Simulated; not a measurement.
# LaBi: the cost of one run

Computed with an electronic-structure code (DFT LDA, scalar-relativistic, plane waves, PAW, and further levels as typed in the inputs, unless a step's input says otherwise).

## Step 1: The structure to begin with

It takes space group Fm-3m (No. 225, cubic). Conventional cell: a = 6.570 Å, b = 6.570 Å, c = 6.570 Å, α = 90.00°, β = 90.00°, γ = 90.00°. Around La (site symmetry m-3m) lie 6 Bi at 3.29 Å. Around Bi (site symmetry m-3m) lie 6 La at 3.29 Å.

As a file:

```cif
data_structure
_symmetry_space_group_name_H-M 'Fm-3m'
_symmetry_Int_Tables_number 225
_cell_length_a 6.5703
_cell_length_b 6.5703
_cell_length_c 6.5703
_cell_angle_alpha 90.000
_cell_angle_beta 90.000
_cell_angle_gamma 90.000
_cell_volume 283.63
loop_
_atom_site_label
_atom_site_type_symbol
_atom_site_symmetry_multiplicity
_atom_site_Wyckoff_symbol
_atom_site_fract_x
_atom_site_fract_y
_atom_site_fract_z
_atom_site_occupancy
La1 La 4 a 0.00000 0.00000 0.00000 1
Bi1 Bi 4 b 0.50000 0.00000 0.00000 1
```

## Step 2: Single point: LaBi, no spin

Contents of input.yaml:

```yaml
crystal:
  lattice:
    - [0.0, 3.28515, 3.28515]
    - [3.28515, 0.0, 3.28515]
    - [3.28515, 3.28515, 0.0]
  atoms:
    - { symbol: La, position: [0.0, 0.0, 0.0] }
    - { symbol: Bi, position: [0.5, 0.5, 0.5] }
scf:
  occupations: { method: gaussian, width: 0.1 }
output:
  eigenstates: { nscf_kmesh: { grid: [18, 18, 18] } }
hamiltonian:
  xc: lda
kpoints:
  mp_grid: { grid: [8, 8, 8] }
```

Run with:

```sh
> dft run input.yaml --threads 2 --pin off --max-ram 5120MiB --backend cpu --events-out ev --progress --plain --runs-dir out
```

What time and memory should one allow on 2 threads of Intel Xeon Platinum 8375C at 2.90GHz (Ice Lake), shared host?

About 6.4 s, with a peak of 0.45 GiB.
